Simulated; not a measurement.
# HfB2: one candidate structure, part 2 of 2

Where does HfB2 go from the start given, B2Ru type (Pmmn, No. 59)?

DFT PBE, scalar-relativistic, plane waves, PAW.

## Step 4: The relaxation

Contents of input.yaml:

```yaml
crystal:
  lattice:
    - [3.0846206638, 0.0, 0.0]
    - [0.0, 5.041417983, 0.0]
    - [0.0, 0.0, 4.5166021245]
  atoms:
    - { symbol: Hf, position: [0.0, 0.0, 0.8821970819] }
    - { symbol: Hf, position: [0.5, 0.5, 0.1178029181] }
    - { symbol: B, position: [0.0, 0.8152162602, 0.3995745549] }
    - { symbol: B, position: [0.0, 0.1847837398, 0.3995745549] }
    - { symbol: B, position: [0.5, 0.3152162602, 0.6004254451] }
    - { symbol: B, position: [0.5, 0.6847837398, 0.6004254451] }
basis:
  ecutwfc: 420
kpoints:
  mp_grid: { grid: [12, 8, 8] }
hamiltonian:
  xc: pbe
scf:
  occupations: { method: gaussian, width: 0.1 }
output:
  forces: true
  stress: true
  eigenvalues: true
relax:
  adjacent_minimum: "off"
  f_tol: 0.01
  max_steps: 80
  cell: { stress_tol: 0.05 }
```

On the command line:

```
dft run input.yaml --threads 1 --pin off --max-ram 2560MiB --backend cpu --events-out ev --progress --plain --runs-dir out
```

Output:

```text
Warning: RAYON_NUM_THREADS=1 ignored (pool sized by the plan → 1); use --threads N
Engine: dft, x86_64-unknown-linux-gnu
Pseudopotentials: kind: paw
Pseudopotential: Hf, paw, valence charge 26, recommended cutoff 420 eV (normal), Hf.paw
Pseudopotential: B, paw, valence charge 3, recommended cutoff 420 eV (normal), B.paw
Functional definition: PBE
  parameter kappa = 0.804
  parameter beta = 0.06672455060314922
  exchange = pbe_x(kappa = kappa, mu = beta*pi^2/3)
  correlation = pbe_c(beta = beta)
Crystal: 6 atoms, lattice volume = 70.237 Å³
Basis set: ecut = 420 eV, 1361 PW (Γ), exchange–correlation on 48×72×64 points (8 copies of the dense FFT grid, shifted against one another)
Bands: 39, of which v1, the nominal top of the filled ones, is band 32 counted from 1 (31 counted from 0)
Symmetry: 8 space group operations
Space group: Pmmn (ITA 59), of the structure as read, at distance tolerance 4.1e-5 Å
k-points: 175 of 768
Non-local potential: Hf, projectors of the file, l = 0: 3, l = 1: 2, l = 2: 2, l = 3: 3
Non-local potential: B, projectors of the file, l = 0: 2, l = 1: 2, l = 2: 1
PAW form: soft (Blöchl's): semilocal exchange-correlation on the pseudo side does not see the compensation charge
PAW one-centre angular grid: Hf, 590 points (default); XC on 64 Gauss nodes
PAW one-centre angular grid: B, 110 points (default); XC on 64 Gauss nodes
Initial density: superposition of atomic densities (neutral atoms: chi_scale 0, normalization atom), corrected by the library's trained network
Initial wavefunctions: pseudopotential atomic-orbital guess
Functional: x = pbe(κ = 0.804, μ = 0.2195149727645171), c = pbe(β = 0.06672455060314922)
SCF iter   1: F=—  HF=-32067.256903 eV  |F-HF|=—  |Δ(HF+E_count)|=         —  Δρ=6.03e-3  dr2=2.66e-2  ethr=1.77e-3  ⟨swp⟩=5.4  Hψ=23157  notcnv=0  defer=21
preconditioner: auto → Kerker (q_TF=auto, 2.686 Å⁻¹)  [metal: Δε(μ)=0.007 eV  Ē_g=15.923 eV  σ=0.100 eV  W_gap=0.04  n_scr=20 (ndim 8)  ℏωp=34.3 eV  f_vac=0.000  D(μ)=3.08/eV (n_scr^D=30)]
SCF iter   2: F=—  HF=-32067.253356 eV  |F-HF|=—  |Δ(HF+E_count)|=   3.55e-3  Δρ=3.52e-3  dr2=6.44e-3  ethr=4.15e-5  ⟨swp⟩=1.7  Hψ=8951  notcnv=0  defer=46
SCF iter   3: F=—  HF=-32067.252958 eV  |F-HF|=—  |Δ(HF+E_count)|=   3.98e-4  Δρ=7.96e-4  dr2=3.82e-4  ethr=1.01e-5  ⟨swp⟩=2.6  Hψ=10833  notcnv=0  defer=46
SCF iter   4: F=—  HF=-32067.252885 eV  |F-HF|=—  |Δ(HF+E_count)|=   7.34e-5  Δρ=4.35e-4  dr2=1.27e-4  ethr=5.96e-7  ⟨swp⟩=2.0  Hψ=12110  notcnv=0  defer=46
SCF iter   5: F=—  HF=-32067.252772 eV  |F-HF|=—  |Δ(HF+E_count)|=   1.13e-4  Δρ=1.37e-4  dr2=1.36e-5  ethr=1.99e-7  ⟨swp⟩=2.0  Hψ=12017  notcnv=0  defer=46
SCF iter   6: F=—  HF=-32067.252786 eV  |F-HF|=—  |Δ(HF+E_count)|=   1.49e-5  Δρ=2.51e-5  dr2=5.48e-7  ethr=2.13e-8  ⟨swp⟩=2.0  Hψ=12092  notcnv=0  defer=46
SCF iter   7: F=-32067.252786 eV  HF=-32067.252786 eV  |F-HF|=2.29e-8  |Δ(HF+E_count)|=   1.10e-7  Δρ=6.40e-6  dr2=4.18e-8  ethr=1.56e-10  ⟨swp⟩=9.4  Hψ=29803  notcnv=0
SCF 1 converged in 7 iterations: F = -32067.252786 eV  dr2 = 4.18e-8
relax step   1: F+E_penalty+E_count = -32067.25278634 eV  Δ(F+E_penalty+E_count) = +0.000e0 eV  max|allowed force component| = 6.415e-2 eV/Å  Δτ_max = 0.0000 Å  P = +0.352 GPa  Ω = 70.237 Å³  (7 SCF iters, dr2 threshold 1.00e-7 eV, accepted)
Crystal: 6 atoms, lattice volume = 70.557 Å³
Basis set: ecut = 420 eV, 1357 PW (Γ), exchange–correlation on 48×72×64 points (8 copies of the dense FFT grid, shifted against one another)
Initial density: handed on by an earlier stage of this run
Initial wavefunctions: those handed on with the density
iter 1 solved again at ethr=1.10e-6 eV; its pass at ethr=3.10e-3 eV (dr2=7.01e-4 eV) is discarded
SCF iter   1: F=—  HF=-32067.253187 eV  |F-HF|=—  |Δ(HF+E_count)|=         —  Δρ=1.19e-3  dr2=7.01e-4  ethr=1.10e-6  ⟨swp⟩=2.3  Hψ=32027  notcnv=0
preconditioner: auto → Kerker (q_TF=auto, 2.684 Å⁻¹)  [metal: Δε(μ)=0.003 eV  Ē_g=15.941 eV  σ=0.100 eV  W_gap=0.02  n_scr=20 (ndim 8)  ℏωp=34.2 eV  f_vac=0.000  D(μ)=3.06/eV (n_scr^D=30)]
SCF iter   2: F=—  HF=-32067.253045 eV  |F-HF|=—  |Δ(HF+E_count)|=   1.43e-4  Δρ=6.48e-4  dr2=2.47e-4  ethr=1.09e-6  ⟨swp⟩=1.1  Hψ=7078  notcnv=0
SCF iter   3: F=—  HF=-32067.253022 eV  |F-HF|=—  |Δ(HF+E_count)|=   2.30e-5  Δρ=1.52e-4  dr2=1.87e-5  ethr=3.86e-7  ⟨swp⟩=2.0  Hψ=11000  notcnv=0
SCF iter   4: F=—  HF=-32067.252997 eV  |F-HF|=—  |Δ(HF+E_count)|=   2.47e-5  Δρ=7.53e-5  dr2=3.84e-6  ethr=2.92e-8  ⟨swp⟩=2.0  Hψ=12430  notcnv=0
SCF iter   5: F=-32067.252996 eV  HF=-32067.252996 eV  |F-HF|=1.62e-7  |Δ(HF+E_count)|=   7.18e-7  Δρ=2.27e-5  dr2=3.41e-7  ethr=9.37e-10  ⟨swp⟩=3.5  Hψ=28235  notcnv=0
SCF 2 converged in 5 iterations: F = -32067.252996 eV  dr2 = 3.41e-7
relax step   2: F+E_penalty+E_count = -32067.25299590 eV  Δ(F+E_penalty+E_count) = -2.096e-4 eV  max|allowed force component| = 2.000e-2 eV/Å  Δτ_max = 0.0072 Å  P = -0.454 GPa  Ω = 70.557 Å³  energy of the carried Pulay correction = -2.986e-4 eV  (5 SCF iters, dr2 threshold 6.00e-7 eV, accepted)
Crystal: 6 atoms, lattice volume = 70.405 Å³
iter 1 solved again at ethr=1.45e-7 eV; its pass at ethr=3.10e-3 eV (dr2=9.25e-5 eV) is discarded
SCF iter   1: F=—  HF=-32067.253679 eV  |F-HF|=—  |Δ(HF+E_count)|=         —  Δρ=4.39e-4  dr2=9.46e-5  ethr=1.45e-7  ⟨swp⟩=2.2  Hψ=31208  notcnv=0
preconditioner: auto → Kerker (q_TF=auto, 2.685 Å⁻¹)  [metal: Δε(μ)=0.002 eV  Ē_g=15.934 eV  σ=0.100 eV  W_gap=0.01  n_scr=20 (ndim 8)  ℏωp=34.3 eV  f_vac=0.000  D(μ)=3.12/eV (n_scr^D=30)]
SCF iter   2: F=—  HF=-32067.253684 eV  |F-HF|=—  |Δ(HF+E_count)|=   4.99e-6  Δρ=2.37e-4  dr2=2.98e-5  ethr=1.45e-7  ⟨swp⟩=2.8  Hψ=12421  notcnv=0
SCF iter   3: F=—  HF=-32067.253679 eV  |F-HF|=—  |Δ(HF+E_count)|=   4.39e-6  Δρ=6.12e-5  dr2=2.59e-6  ethr=4.66e-8  ⟨swp⟩=2.0  Hψ=10991  notcnv=0
SCF iter   4: F=—  HF=-32067.253676 eV  |F-HF|=—  |Δ(HF+E_count)|=   3.02e-6  Δρ=2.83e-5  dr2=6.51e-7  ethr=9.37e-10  ⟨swp⟩=6.3  Hψ=31374  notcnv=0
SCF iter   5: F=-32067.253676 eV  HF=-32067.253676 eV  |F-HF|=9.51e-9  |Δ(HF+E_count)|=   1.18e-7  Δρ=7.52e-6  dr2=4.63e-8  ethr=9.37e-10  ⟨swp⟩=4.8  Hψ=25036  notcnv=0
SCF 3 converged in 5 iterations: F = -32067.253676 eV  dr2 = 4.63e-8
relax step   3: F+E_penalty+E_count = -32067.25367634 eV  Δ(F+E_penalty+E_count) = -6.804e-4 eV  max|allowed force component| = 1.262e-2 eV/Å  Δτ_max = 0.0024 Å  P = -0.068 GPa  Ω = 70.405 Å³  energy of the carried Pulay correction = -1.570e-4 eV  (5 SCF iters, dr2 threshold 6.00e-7 eV, accepted)
Crystal: 6 atoms, lattice volume = 70.390 Å³
iter 1 solved again at ethr=4.97e-9 eV; its pass at ethr=3.10e-3 eV (dr2=3.18e-6 eV) is discarded
SCF iter   1: F=—  HF=-32067.253680 eV  |F-HF|=—  |Δ(HF+E_count)|=         —  Δρ=5.18e-5  dr2=3.10e-6  ethr=4.97e-9  ⟨swp⟩=2.1  Hψ=26505  notcnv=0
preconditioner: auto → Kerker (q_TF=auto, 2.685 Å⁻¹)  [metal: Δε(μ)=0.002 eV  Ē_g=15.937 eV  σ=0.100 eV  W_gap=0.01  n_scr=20 (ndim 8)  ℏωp=34.3 eV  f_vac=0.000  D(μ)=3.12/eV (n_scr^D=30)]
SCF iter   2: F=—  HF=-32067.253703 eV  |F-HF|=—  |Δ(HF+E_count)|=   2.31e-5  Δρ=2.73e-5  dr2=7.11e-7  ethr=4.84e-9  ⟨swp⟩=1.1  Hψ=6854  notcnv=0
SCF iter   3: F=—  HF=-32067.253702 eV  |F-HF|=—  |Δ(HF+E_count)|=   1.72e-7  Δρ=6.55e-6  dr2=3.84e-8  ethr=1.11e-9  ⟨swp⟩=2.2  Hψ=9082  notcnv=0
SCF iter   4: F=-32067.253702 eV  HF=-32067.253702 eV  |F-HF|=2.79e-8  |Δ(HF+E_count)|=   8.05e-9  Δρ=3.56e-6  dr2=1.31e-8  ethr=5.22e-11  ⟨swp⟩=4.4  Hψ=23901  notcnv=0
SCF 4 converged in 4 iterations: F = -32067.253702 eV  dr2 = 1.31e-8
relax step   4: F+E_penalty+E_count = -32067.25370242 eV  Δ(F+E_penalty+E_count) = -2.608e-5 eV  max|allowed force component| = 1.079e-2 eV/Å  Δτ_max = 0.0002 Å  P = -0.026 GPa  Ω = 70.390 Å³  energy of the carried Pulay correction = -1.435e-4 eV  (4 SCF iters, dr2 threshold 3.34e-8 eV, accepted)
Crystal: 6 atoms, lattice volume = 70.381 Å³
iter 1 solved again at ethr=5.06e-8 eV; its pass at ethr=3.10e-3 eV (dr2=3.24e-5 eV) is discarded
SCF iter   1: F=—  HF=-32067.253725 eV  |F-HF|=—  |Δ(HF+E_count)|=         —  Δρ=2.09e-4  dr2=3.30e-5  ethr=5.06e-8  ⟨swp⟩=1.9  Hψ=25442  notcnv=0
preconditioner: auto → Kerker (q_TF=auto, 2.685 Å⁻¹)  [metal: Δε(μ)=0.004 eV  Ē_g=15.937 eV  σ=0.100 eV  W_gap=0.02  n_scr=20 (ndim 8)  ℏωp=34.3 eV  f_vac=0.000  D(μ)=3.12/eV (n_scr^D=30)]
SCF iter   2: F=—  HF=-32067.253744 eV  |F-HF|=—  |Δ(HF+E_count)|=   1.94e-5  Δρ=1.26e-4  dr2=1.25e-5  ethr=5.06e-8  ⟨swp⟩=1.0  Hψ=6825  notcnv=0
SCF iter   3: F=—  HF=-32067.253737 eV  |F-HF|=—  |Δ(HF+E_count)|=   7.11e-6  Δρ=1.28e-5  dr2=1.18e-7  ethr=1.95e-8  ⟨swp⟩=2.0  Hψ=8614  notcnv=0
SCF iter   4: F=—  HF=-32067.253737 eV  |F-HF|=—  |Δ(HF+E_count)|=   1.16e-7  Δρ=8.56e-6  dr2=4.07e-8  ethr=1.96e-11  ⟨swp⟩=5.4  Hψ=28071  notcnv=0
SCF iter   5: F=-32067.253737 eV  HF=-32067.253737 eV  |F-HF|=2.69e-10  |Δ(HF+E_count)|=  9.53e-10  Δρ=2.66e-6  dr2=4.80e-9  ethr=1.96e-11  ⟨swp⟩=3.0  Hψ=26592  notcnv=0
SCF 5 converged in 5 iterations: F = -32067.253737 eV  dr2 = 4.80e-9
relax step   5: F+E_penalty+E_count = -32067.25373693 eV  Δ(F+E_penalty+E_count) = -3.451e-5 eV  max|allowed force component| = 2.105e-3 eV/Å  Δτ_max = 0.0010 Å  P = +0.002 GPa  Ω = 70.381 Å³  energy of the carried Pulay correction = -1.348e-4 eV  (5 SCF iters, dr2 threshold 1.26e-8 eV, accepted)
Initial wavefunctions: pseudopotential atomic-orbital guess (no wavefunctions were taken with the density)
iter 1 solved again at ethr=6.97e-8 eV; its pass at ethr=3.10e-3 eV (dr2=4.46e-5 eV) is discarded
SCF iter   1: F=—  HF=-32067.253848 eV  |F-HF|=—  |Δ(HF+E_count)|=         —  Δρ=7.81e-6  dr2=8.27e-9  ethr=6.97e-8  ⟨swp⟩=3.2  Hψ=39825  notcnv=0
eigensolver tolerance schedule: the retry pair's looser diagonalisation over-reported the residual by 5393.39 of it (diagonalisation noise at 0.14 of the residual, at the tolerance the schedule requests for it); recorded, not acted on — ethr = c·dr2/N_el stays at c = 1.0e-1
preconditioner: auto → Kerker (q_TF=auto, 2.685 Å⁻¹)  [metal: Δε(μ)=0.004 eV  Ē_g=15.936 eV  σ=0.100 eV  W_gap=0.02  n_scr=20 (ndim 8)  ℏωp=34.3 eV  f_vac=0.000  D(μ)=3.12/eV (n_scr^D=30)]
SCF iter   2: F=—  HF=-32067.253872 eV  |F-HF|=—  |Δ(HF+E_count)|=   2.41e-5  Δρ=4.56e-6  dr2=4.44e-9  ethr=1.29e-11  ⟨swp⟩=3.0  Hψ=16184  notcnv=0
SCF iter   3: F=—  HF=-32067.253872 eV  |F-HF|=—  |Δ(HF+E_count)|=   6.98e-9  Δρ=2.50e-6  dr2=1.57e-9  ethr=6.93e-12  ⟨swp⟩=2.0  Hψ=9367  notcnv=0
SCF iter   4: F=—  HF=-32067.253872 eV  |F-HF|=—  |Δ(HF+E_count)|=   2.60e-9  Δρ=4.64e-7  dr2=1.08e-10  ethr=2.45e-12  ⟨swp⟩=2.3  Hψ=10183  notcnv=0
SCF iter   5: F=-32067.253872 eV  HF=-32067.253872 eV  |F-HF|=2.18e-11  |Δ(HF+E_count)|=  1.09e-10  Δρ=1.24e-7  dr2=1.23e-11  ethr=1.00e-12  ⟨swp⟩=4.7  Hψ=25420  notcnv=0
SCF 6 converged in 5 iterations: F = -32067.253872 eV  dr2 = 1.23e-11
relax step   6: F+E_penalty+E_count = -32067.25387197 eV  Δ(F+E_penalty+E_count) = -1.350e-4 eV  max|allowed force component| = 1.963e-3 eV/Å  Δτ_max = 0.0000 Å  P = +0.004 GPa  Ω = 70.381 Å³  stress off target by 1.15e-2 GPa  SCF on the basis re-selected at this cell (its energy is not comparable with the rows above)  (5 SCF iters)
basis re-selected at this cell: Δ(F+E_penalty+E_count) = -1.350e-4 eV, ΔP = +0.003 GPa vs the last step (what re-selecting the basis moved, of the pressure what is left beyond the Pulay correction that the steps carried, after the strain that the cell walked since its last selection, with what the two solves' SCF thresholds leave and, on support functions, any second-order correction that the steps lacked; it is no measure of the basis error at this ecutwfc). This SCF's stress stands 1.15e-2 GPa from its target on what of the cell is left free (relax.cell.stress_tol is 5.00e-2 GPa) and its largest allowed force component is 1.96e-3 eV/Å (relax.f_tol is 1.00e-2 eV/Å): within both
SCF converged after 5 iterations
Free energy (F): -32067.253872 eV
Harris-Foulkes:  -32067.253872 eV  (|F-HF|=2.18e-11)
Internal energy: -32067.238261 eV  (E = F + TS)
E sigma→0 (E₀):  -32067.246066 eV
Entropy (-TS):   -0.015611 eV (-2.602 meV/atom)
Fermi energy:    15.731431 eV
--- Per-component energies (eV) ---
  E_band       = 25.829263
  E_kinetic    = 1038.054467
  E_local      = -11911.980373  (includes V_loc(G=0)·N_el)
  E_nonlocal   = -2441.091564
  E_hartree    = 5597.658494
  E_xc         = -728.472384
  E_vxc        = -684.855584  (∫ρ·V_xc dr)
  E_paw        = -14171.394918  (= ΣΔE_a)
  E_vpaw       = 2830.385212  (= ΣTr[D̂ρ^β])
  E_aug_tail   = -0.000014  (compensation charges beyond the density's cutoff)
  E_ewald      = -9450.011969
  E_smearing   = -0.015611  (= −TS)
  E_closure    = -0.000000  (closes the sum)
  Σ components = -32067.253872   (vs F -32067.253872, Δ=0.00e0)
--- Forces (eV/Å), atoms counted from 1 ---
  atom   1  Hf     0.00000000     0.00000000     0.00196252
  atom   2  Hf    -0.00000000    -0.00000000    -0.00196252
  atom   3  B     -0.00000000     0.00123815    -0.00004103
  atom   4  B     -0.00000000    -0.00123815    -0.00004103
  atom   5  B      0.00000000     0.00123815     0.00004103
  atom   6  B      0.00000000    -0.00123815     0.00004103
  max |Σ_I F_I| component: 2.60e-18 eV/Å
--- Stress (GPa, compression-positive) ---
       -0.006960      -0.000000      -0.000000
       -0.000000       0.011518       0.000000
       -0.000000       0.000000       0.008361
  P = ⅓ Tr σ = 0.0043 GPa (0.043 kbar)
--- Band table (eV; the first three rows and the last of 175) ---
  k-point 0: bands = ["-45.2940", "-45.2480", "-14.3457", "-14.0001", "-13.9804", "-13.8387", "-13.7670", "-13.6872", "4.4786", "4.7070", "4.7473", "4.7523", "4.7555", "4.7582", "4.7862", "4.7876", "4.8003", "4.8053", "4.8135", "4.8148", "4.8154", "4.8156", "4.8294", "8.7750", "9.1667", "12.1029", "12.3399", "13.2141", "15.0139", "15.1480", "15.2835", "15.6748", "16.1506", "18.1404", "19.6005", "20.6397", "21.0587", "21.6367", "21.7535"]
  k-point 1: bands = ["-45.2940", "-45.2480", "-14.3447", "-14.0023", "-13.9833", "-13.8382", "-13.7681", "-13.6874", "4.5936", "4.7069", "4.7474", "4.7525", "4.7578", "4.7596", "4.7862", "4.7878", "4.7998", "4.8035", "4.8145", "4.8163", "4.8167", "4.8169", "4.8300", "8.8905", "9.0670", "11.3172", "12.9052", "13.4400", "15.0283", "15.0438", "15.1758", "15.7465", "16.2427", "18.1096", "19.8898", "20.3341", "20.4954", "20.9717", "22.2694"]
  k-point 2: bands = ["-45.2939", "-45.2481", "-14.3422", "-14.0074", "-13.9901", "-13.8371", "-13.7707", "-13.6880", "4.7068", "4.7391", "4.7476", "4.7528", "4.7572", "4.7863", "4.7885", "4.7930", "4.7984", "4.8013", "4.8145", "4.8178", "4.8228", "4.8262", "4.9772", "8.8555", "9.0918", "10.4914", "13.3343", "13.9459", "14.5667", "14.7774", "15.3401", "16.0302", "16.5138", "18.0208", "19.3937", "19.7988", "20.0396", "20.8428", "21.5196"]
  k-point 174: bands = ["-45.2406", "-45.2406", "-14.4248", "-14.4248", "-13.9363", "-13.9363", "-13.8969", "-13.8969", "4.7258", "4.7258", "4.7662", "4.7662", "4.7691", "4.7691", "4.7856", "4.7856", "4.7883", "4.7883", "4.8186", "4.8186", "4.8245", "4.8245", "9.1520", "9.1520", "9.1907", "9.1907", "11.8739", "11.8739", "15.1611", "15.1611", "15.2945", "15.2945", "16.9668", "16.9668", "16.9724", "16.9724", "20.4743", "20.4743", "23.0369"]
--- Relaxed structure (5 steps of the walk, 5 accepted, 1 SCFs on fresh bases) ---
  F+E_penalty+E_count = -32067.25387197 eV   max|allowed force component| = 1.963e-3 eV/Å   (the final SCF, on the basis selected at the relaxed cell)
  cell:  # Å, volume = 70.3811 Å³
    - [3.0788729535258943, 4.7515347734447336e-33, -6.42069621148034e-20]
    - [7.765773220443686e-33, 5.049884743560732, 1.5296231474276145e-33]
    - [-9.401392686585777e-20, 1.3703880893535387e-33, 4.526711713583941]
  atoms:
    - { symbol: Hf, position: [9.34981084697323e-20, -8.064711477069808e-21, 0.8810467781916878] }
    - { symbol: Hf, position: [0.49999999999999994, 0.5, 0.11895322180831228] }
    - { symbol: B, position: [-1.4594357420015056e-20, 0.8158519386916478, 0.3997541087298629] }
    - { symbol: B, position: [-1.459435742001493e-20, 0.1841480613083524, 0.3997541087298629] }
    - { symbol: B, position: [0.49999999999999994, 0.31585193869164757, 0.6002458912701369] }
    - { symbol: B, position: [0.49999999999999994, 0.6841480613083524, 0.6002458912701369] }
```

Wall time 5.5 min (1 thread of an x86-64 CPU, shared host); peak memory 0.63 GiB.

Step by step:

```csv
step,energy from step 1 (eV/cell),largest force component (eV/Å),pressure (GPa),volume (Å³)
1,0.0000,0.0642,0.35,70.24
2,-0.0002,0.0200,-0.45,70.56
3,-0.0009,0.0126,-0.07,70.40
4,-0.0009,0.0108,-0.03,70.39
5,-0.0010,0.0021,0.00,70.38
6,-0.0011,0.0020,0.00,70.38
```

Step 1 is the start. Step 6 repeats the geometry before it on a plane-wave basis chosen anew for that cell, so its energy need not be comparable with the rows above.

|  | before | after | change |
| --- | --- | --- | --- |
| a (Å) | 3.085 | 3.079 | -0.2 % |
| b (Å) | 5.041 | 5.050 | +0.2 % |
| c (Å) | 4.517 | 4.527 | +0.2 % |
| volume (Å³/atom) | 11.71 | 11.73 | +0.2 % |
| shortest distance (Å) | 1.863 | 1.860 | -0.2 % |
| space group (0.01 Å) | Pmmn | Pmmn | same |

Forces and stress were held to the start's 8 operations: a distortion of lower symmetry was not tested.

## Step 5: Changing settings: dr2_threshold 1.0e-06, accuracy low, ecutwfc left out

Contents of input.yaml:

```yaml
crystal:
  lattice:
    - [3.0788729535, 0.0, 0.0]
    - [0.0, 5.0498847436, 0.0]
    - [0.0, 0.0, 4.5267117136]
  atoms:
    - { symbol: Hf, position: [0.0, 0.0, 0.8810467782] }
    - { symbol: Hf, position: [0.5, 0.5, 0.1189532218] }
    - { symbol: B, position: [0.0, 0.8158519387, 0.3997541087] }
    - { symbol: B, position: [0.0, 0.1841480613, 0.3997541087] }
    - { symbol: B, position: [0.5, 0.3158519387, 0.6002458913] }
    - { symbol: B, position: [0.5, 0.6841480613, 0.6002458913] }
kpoints:
  mp_grid: { grid: [12, 8, 8] }
hamiltonian:
  xc: pbe
scf:
  occupations: { method: gaussian, width: 0.1 }
  convergence: { dr2_threshold: 1.0e-06 }
output:
  forces: true
  eigenvalues: true
  stress: true
accuracy: low
```

On the command line:

```
dft run input.yaml --threads 1 --pin off --max-ram 2560MiB --backend cpu --events-out ev --progress --plain --runs-dir out
```

Output (excerpt; [...] marks lines left out):

```text
Warning: scf.convergence.dr2_threshold = 1e-6 eV is looser than this run's default, which is 1e-7 eV or tighter. The error in the forces grows as the threshold's square root, so leave the key out unless less accurate forces are enough
Warning: output.stress: scf.convergence.dr2_threshold = 1e-6 eV is looser than the 6e-10 eV advised for a printed stress (1e-10 eV for each atom of the cell: 6). What an SCF threshold leaves in a stress goes as its square root, and in the free energy as the threshold itself, and one [...]
Warning: RAYON_NUM_THREADS=1 ignored (pool sized by the plan → 1); use --threads N
[...]
Pseudopotentials: kind: paw
Pseudopotential: Hf, paw, valence charge 26, recommended cutoff 420 eV (normal), Hf.paw
Pseudopotential: B, paw, valence charge 3, recommended cutoff 420 eV (normal), B.paw
Functional definition: PBE
[...]
Crystal: 6 atoms, lattice volume = 70.381 Å³
Basis set: ecut = 420 eV, 1357 PW (Γ), exchange–correlation on 48×72×64 points (8 copies of the dense FFT grid, shifted against one another)
Bands: 39, of which v1, the nominal top of the filled ones, is band 32 counted from 1 (31 counted from 0)
Symmetry: 8 space group operations
Space group: Pmmn (ITA 59), of the structure as read, at distance tolerance 4.1e-5 Å
k-points: 175 of 768
[...]
SCF iter   1: F=—  HF=-32067.257753 eV  |F-HF|=—  |Δ(HF+E_count)|=         —  Δρ=6.00e-3  dr2=2.56e-2  ethr=1.77e-3  ⟨swp⟩=5.4  Hψ=23242  notcnv=0  defer=26
[...]
SCF iter   6: F=-32067.253872 eV  HF=-32067.253872 eV  |F-HF|=3.39e-7  |Δ(HF+E_count)|=   2.43e-6  Δρ=2.49e-5  dr2=5.58e-7  ethr=1.56e-9  ⟨swp⟩=7.6  Hψ=33179  notcnv=0
[...]
SCF converged after 6 iterations
Free energy (F): -32067.253872 eV
[...]
E sigma→0 (E₀):  -32067.246067 eV
Entropy (-TS):   -0.015610 eV (-2.602 meV/atom)
Fermi energy:    15.731293 eV
[...]
--- Forces (eV/Å), atoms counted from 1 ---
  atom   1  Hf     0.00000000     0.00000000     0.00146248
  atom   2  Hf     0.00000000     0.00000000    -0.00146248
  atom   3  B      0.00000000     0.00110231     0.00008186
  atom   4  B     -0.00000000    -0.00110231     0.00008186
  atom   5  B      0.00000000     0.00110231    -0.00008186
  atom   6  B      0.00000000    -0.00110231    -0.00008186
[...]
--- Stress (GPa, compression-positive) ---
       -0.007670       0.000000       0.000000
        0.000000       0.011651       0.000000
        0.000000       0.000000       0.007061
  P = ⅓ Tr σ = 0.0037 GPa (0.037 kbar)
--- Band table (eV; the first three rows and the last of 175) ---
[...]
```

Run time: 55 s. Hardware: 1 thread of an x86-64 CPU, shared host; peak memory 0.6 GiB.

```tsv
run	ending	energy change	pressure (GPa)	gap (eV)	force (eV/Å)	cycles	time
step 4	converged	0	0.0	0.00	0.00	-	5.5 min
variant	converged	0.0 meV/atom	0.0	0.00	0.00	6	55 s
```

Changing the convergence setting and accuracy level leaves the energy as it was (0.0 meV/atom).

## Step 6: Results

What follows sums up all 2 parts. Changes of volume or cell count from the first structure of part 1.

Formation energies count from the elements, computed with the same settings in runs not shown here.

| quantity | value |
| --- | --- |
| cell | a = 3.079 Å, b = 5.050 Å, c = 4.527 Å, α = 90.00°, β = 90.00°, γ = 90.00° |
| space group | Pmmn (No. 59) |
| volume | 11.73 Å³/atom |
| gap on the mesh | none (metal) |
| formation energy from the elements | -0.144 eV/atom |

The space group stayed Pmmn, and from the first guess the volume went from 10.08 to 11.73 Å³/atom. With -0.14 eV/atom it lies under the elements, which doesn't yet make it stable against other compounds of them. Spin-orbit coupling is left out for Hf.
